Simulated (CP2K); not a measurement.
# MNDOD run of CH6FNO2Si (SMILES CO[Si](N)(O)F)

Aim: the vertical singlet–triplet gap of CH6FNO2Si at MNDOD, from 2 runs. 

The results are computed with CP2K 2026.2.

5 further runs of the same task are left out: 3 that didn't finish, 2 set aside as unsound or not needed.

### 1 The molecule

The species is CH6FNO2Si (12 atoms), meant as a singlet with charge 0. SMILES: `CO[Si](N)(O)F`. Geometry: a rough force-field guess. This is one conformer, not always the lowest.

Bond lengths: C1–O2 1.369 Å, O2–Si3 1.654 Å, Si3–N4 1.695 Å, Si3–O5 1.603 Å, Si3–F6 1.607 Å, C1–H7 1.115 Å, C1–H8 1.090 Å, C1–H9 1.147 Å, N4–H10 0.953 Å, N4–H11 1.081 Å, O5–H12 0.929 Å. Some angles: C1–O2–Si3 118.7°, O2–Si3–N4 104.9°, O2–Si3–O5 114.9°, O2–Si3–F6 110.0°, N4–Si3–O5 108.3°, N4–Si3–F6 106.5°, O5–Si3–F6 111.7°, O2–C1–H7 114.6°, O2–C1–H8 112.6°, O2–C1–H9 112.4°.

### 2 Energy and forces at MNDOD

File gas.inp:

```
&GLOBAL
   PROJECT gas
   RUN_TYPE ENERGY_FORCE
   PRINT_LEVEL MEDIUM
&END GLOBAL

&FORCE_EVAL
   METHOD Quickstep
   &DFT
      &QS
         METHOD MNDOD
         EPS_DEFAULT 1.0E-10
         &SE
            &COULOMB
               CUTOFF [angstrom] 50
               RC_RANGE [angstrom] 0
            &END COULOMB
            &EXCHANGE
               CUTOFF [angstrom] 50
               RC_RANGE [angstrom] 0
            &END EXCHANGE
         &END SE
      &END QS
      &POISSON
         PERIODIC NONE
         POISSON_SOLVER ANALYTIC
      &END POISSON
      &SCF
         SCF_GUESS ATOMIC
         EPS_SCF 1.0E-07
         MAX_SCF 50
         &OT
            MINIMIZER DIIS
            PRECONDITIONER FULL_ALL
         &END OT
         &OUTER_SCF
            EPS_SCF 1.0E-07
            MAX_SCF 8
         &END OUTER_SCF
      &END SCF
      &PRINT
         &MOMENTS
            PERIODIC F
            REFERENCE COM
            MAX_MOMENT 1
         &END MOMENTS
         &MO_CUBES
            NLUMO 3
            NHOMO -1
            WRITE_CUBE F
         &END MO_CUBES
         &HIRSHFELD OFF
         &END HIRSHFELD
      &END PRINT
   &END DFT
   &SUBSYS
      &CELL
         ABC 11 12.6 12.1
         PERIODIC NONE
      &END CELL
      &COORD
         UNIT bohr
         C     -0.0264562     2.9343667     2.1437053
         O      0.3868269     0.4098816     1.7570674
         Si     0.0897620    -0.7356704    -1.1349695
         N      1.0860256    -3.7735941    -0.9246430
         O     -2.7370793    -0.7364263    -2.2232628
         F      2.0129363     0.6748212    -3.0133573
         H      1.2409831     4.2101208     1.0461524
         H      0.2220428     3.4846550     4.1139338
         H     -2.0694391     3.5133788     1.7105801
         H      2.8185265    -3.8442699    -0.4369047
         H      0.0300466    -4.4877216     0.6704748
         H     -2.9086665    -1.7536658    -3.6447148
      &END COORD
      &TOPOLOGY
         &CENTER_COORDINATES
         &END CENTER_COORDINATES
      &END TOPOLOGY
   &END SUBSYS
   &PRINT
      &FORCES ON
      &END FORCES
   &END PRINT
&END FORCE_EVAL
```

Run with:

```console
$ OMP_NUM_THREADS=1 cp2k.psmp gas.inp > gas.out
```

The log of the run:

```text
CP2K| version string:                                       CP2K version 2026.2
[...]
 GLOBAL| Method name                                                        CP2K
[...]
 GLOBAL| Run type                                                   ENERGY_FORCE
[...]
                             - Atoms:                                         12
[...]
                             - Spherical basis functions:                     35
[...]
 Number of electrons:                                                         38
[...]
     1 OT DIIS     0.15E+00    0.0     0.31965876       -51.4083026881 -5.14E+01
[...]
     8 OT DIIS     0.15E+00    0.0     0.00000006       -60.0651760313 -1.62E-11
  *** SCF run converged in     8 steps ***
  Core-core repulsion energy [eV]:                           3508.66053231338992
  Core Hamiltonian energy [eV]:                             -2731.60723048776890
  Two-electron integral energy [eV]:                        -4823.01972644942998
  Electronic energy [eV]:                                   -5143.11709371248435
  Total energy [eV]:                                        -1634.45656139909374
  Atomic reference energy [eV]:                              1625.28868476740899
  Heat of formation [kcal/mol]:                              -211.41627433238986
[...]
 SE_DIPOLE| Moment [Debye]          0.57403430      -0.13157957      -0.71609108
 SE_DIPOLE| Derivative [a.u.]       0.00000000       0.00000000       0.00000000
 *** WARNING in qs_scf_post_se.F:140 :: Printing of MO cube files not ***
 *** implemented for Semi-Empirical method.                           ***
 ENERGY| Total FORCE_EVAL ( QS ) energy [hartree]            -60.065176031291841
 FORCES| Atomic forces [hartree/bohr]
 FORCES|   Atom     x               y               z               |f|
 FORCES|      1 -3.09324570E-02  5.26326551E-02  8.83150077E-03   6.16847524E-02
 FORCES|      2  4.77645563E-03  7.53247359E-03  4.15840457E-02   4.25298195E-02
 FORCES|      3  2.34637840E-02 -1.09477025E-02  1.86013085E-02   3.18811861E-02
 FORCES|      4 -5.14094716E-02 -6.39077541E-02  4.39049159E-02   9.30310510E-02
 FORCES|      5 -7.72152444E-02  1.48505379E-02 -1.86419918E-02   8.08100012E-02
 FORCES|      6  5.28084846E-02  4.67284167E-02 -5.67902085E-02   9.05395425E-02
 FORCES|      7  4.40313600E-03  1.88294804E-03 -5.20425667E-03   7.07229718E-03
 FORCES|      8  6.22660822E-03 -1.43121131E-03  2.34010347E-02   2.42575234E-02
 FORCES|      9  1.16209784E-02 -2.96114513E-03 -1.71228770E-04   1.19935332E-02
 FORCES|     10  6.07372503E-02 -2.16357665E-02  9.47977822E-03   6.51689049E-02
 FORCES|     11  2.32391382E-02 -8.69322768E-03 -3.43940665E-02   4.24096871E-02
 FORCES|     12 -2.77186623E-02 -1.40502240E-02 -3.06008316E-02   4.36135751E-02
 FORCES| Sum    -4.71844785E-16 -4.16333634E-16 -9.99200722E-16
[...]
```

Wall time 0.59 s (1 thread of Arm Neoverse V2, shared host).

### 3 The triplet

File mol.inp:

```
&FORCE_EVAL
   METHOD QS
   &DFT
      MULTIPLICITY 3
      SPIN_POLARIZED T
      ! Quickstep
      &QS
         METHOD MNDOD
         EPS_DEFAULT 1.0E-10
         &SE
            &COULOMB
               CUTOFF [angstrom] 50
               RC_RANGE [angstrom] 0
            &END COULOMB
            &EXCHANGE
               CUTOFF [angstrom] 50
               RC_RANGE [angstrom] 0
            &END EXCHANGE
         &END SE
      &END QS
      ! cluster boundary conditions
      &POISSON
         PERIODIC NONE
         POISSON_SOLVER ANALYTIC
      &END POISSON
      ! SCF settings
      &SCF
         SCF_GUESS ATOMIC
         EPS_SCF 1.0E-07
         MAX_SCF 40
         &OT
            MINIMIZER DIIS
            PRECONDITIONER FULL_ALL
         &END OT
         &OUTER_SCF
            EPS_SCF 1.0E-07
            MAX_SCF 8
         &END OUTER_SCF
      &END SCF
      &PRINT
         &MOMENTS
            PERIODIC F
            REFERENCE COM
            MAX_MOMENT 1
         &END MOMENTS
         &MO_CUBES
            NLUMO 5
            NHOMO -1
            WRITE_CUBE F
         &END MO_CUBES
         &HIRSHFELD OFF
         &END HIRSHFELD
      &END PRINT
   &END DFT
   ! structure
   &SUBSYS
      ! vacuum box
      &CELL
         ABC 11 12.6 12.1
         PERIODIC NONE
      &END CELL
      &COORD
         UNIT bohr
         C     -0.0264562     2.9343667     2.1437053
         O      0.3868269     0.4098816     1.7570674
         Si     0.0897620    -0.7356704    -1.1349695
         N      1.0860256    -3.7735941    -0.9246430
         O     -2.7370793    -0.7364263    -2.2232628
         F      2.0129363     0.6748212    -3.0133573
         H      1.2409831     4.2101208     1.0461524
         H      0.2220428     3.4846550     4.1139338
         H     -2.0694391     3.5133788     1.7105801
         H      2.8185265    -3.8442699    -0.4369047
         H      0.0300466    -4.4877216     0.6704748
         H     -2.9086665    -1.7536658    -3.6447148
      &END COORD
      &TOPOLOGY
         &CENTER_COORDINATES
         &END CENTER_COORDINATES
      &END TOPOLOGY
   &END SUBSYS
   &PRINT
      &FORCES ON
      &END FORCES
   &END PRINT
&END FORCE_EVAL

&GLOBAL
   PROJECT mol
   RUN_TYPE ENERGY_FORCE
   PRINT_LEVEL MEDIUM
&END GLOBAL
```

Run with:

```console
$ OMP_NUM_THREADS=1 cp2k.psmp mol.inp > mol.out
```

The log of the run:

```text
CP2K| version string:                                       CP2K version 2026.2
[...]
 GLOBAL| Method name                                                        CP2K
[...]
 GLOBAL| Run type                                                   ENERGY_FORCE
[...]
                             - Atoms:                                         12
[...]
                             - Spherical basis functions:                     35
[...]
 Number of electrons:                                                         20
[...]
     1 OT DIIS     0.15E+00    0.0     0.16978336       -51.6003615332 -5.16E+01
[...]
    24 OT DIIS     0.15E+00    0.0     0.00000007       -59.8352490960 -1.71E-11
  *** SCF run converged in    24 steps ***
  Core-core repulsion energy [eV]:                           3508.66053231338992
  Core Hamiltonian energy [eV]:                             -2707.55410603152131
  Two-electron integral energy [eV]:                        -4858.61271517034311
  Electronic energy [eV]:                                   -5136.86046361669196
  Total energy [eV]:                                        -1628.19993130330272
  Atomic reference energy [eV]:                              1625.28868476740899
  Heat of formation [kcal/mol]:                               -67.13494531051603
[...]
 SE_DIPOLE| Moment [Debye]          0.43687094      -1.35081600      -2.31342578
 SE_DIPOLE| Derivative [a.u.]       0.00000000       0.00000000       0.00000000
 *** WARNING in qs_scf_post_se.F:140 :: Printing of MO cube files not ***
 *** implemented for Semi-Empirical method.                           ***
 ENERGY| Total FORCE_EVAL ( QS ) energy [hartree]            -59.835249095979847
 FORCES| Atomic forces [hartree/bohr]
 FORCES|   Atom     x               y               z               |f|
 FORCES|      1 -2.13933092E-02  6.27193714E-02  3.42447830E-02   7.45928843E-02
 FORCES|      2  1.12503126E-02  3.75704568E-02  1.30253697E-01   1.36029902E-01
 FORCES|      3  6.75098272E-03 -4.27381269E-02 -7.02640841E-02   8.25176634E-02
 FORCES|      4 -4.56199115E-02 -8.04148954E-02  3.62189362E-02   9.92952318E-02
 FORCES|      5 -8.20852287E-02  1.34682264E-02 -2.19278671E-02   8.60244689E-02
 FORCES|      6  5.84386247E-02  4.56652572E-02 -6.15073120E-02   9.63511183E-02
 FORCES|      7  2.73178604E-03  5.28943392E-03 -1.00017818E-02   1.16394332E-02
 FORCES|      8  5.03412533E-03  4.37119539E-03  2.40955124E-02   2.50008697E-02
 FORCES|      9  8.31937469E-03 -2.42950626E-03 -5.04587651E-03   1.00287270E-02
 FORCES|     10  6.00361708E-02 -2.07727103E-02  9.88595424E-03   6.42929186E-02
 FORCES|     11  2.35427972E-02 -6.39697306E-03 -3.44309466E-02   4.21980409E-02
 FORCES|     12 -2.70057247E-02 -1.63317292E-02 -3.15210143E-02   4.46050321E-02
 FORCES| Sum     9.43689571E-16 -5.55111512E-17 -2.30371278E-15
[...]
```

It took 0.97 s on 1 thread of Arm Neoverse V2, shared host.

### 4 What came out

Level: MNDOD.

```
                                          quantity            value
                             singlet: total energy     -60.06518 Eh
                            singlet: dipole moment           0.93 D
singlet: heat of formation at this unrelaxed shape  -211.4 kcal/mol
                 singlet: largest force on an atom       4.784 eV/Å
                             triplet: total energy     -59.83525 Eh
                            triplet: dipole moment           2.71 D
triplet: heat of formation at this unrelaxed shape   -67.1 kcal/mol
                 triplet: largest force on an atom       6.995 eV/Å
  vertical energy of the triplet above the singlet         6.257 eV
```

**Reading.** At this shape the triplet lies 6.26 eV (144 kcal/mol) above the singlet. The largest force (singlet) is 4.78 eV/Å: the shape isn't a stationary point for this species at this level.
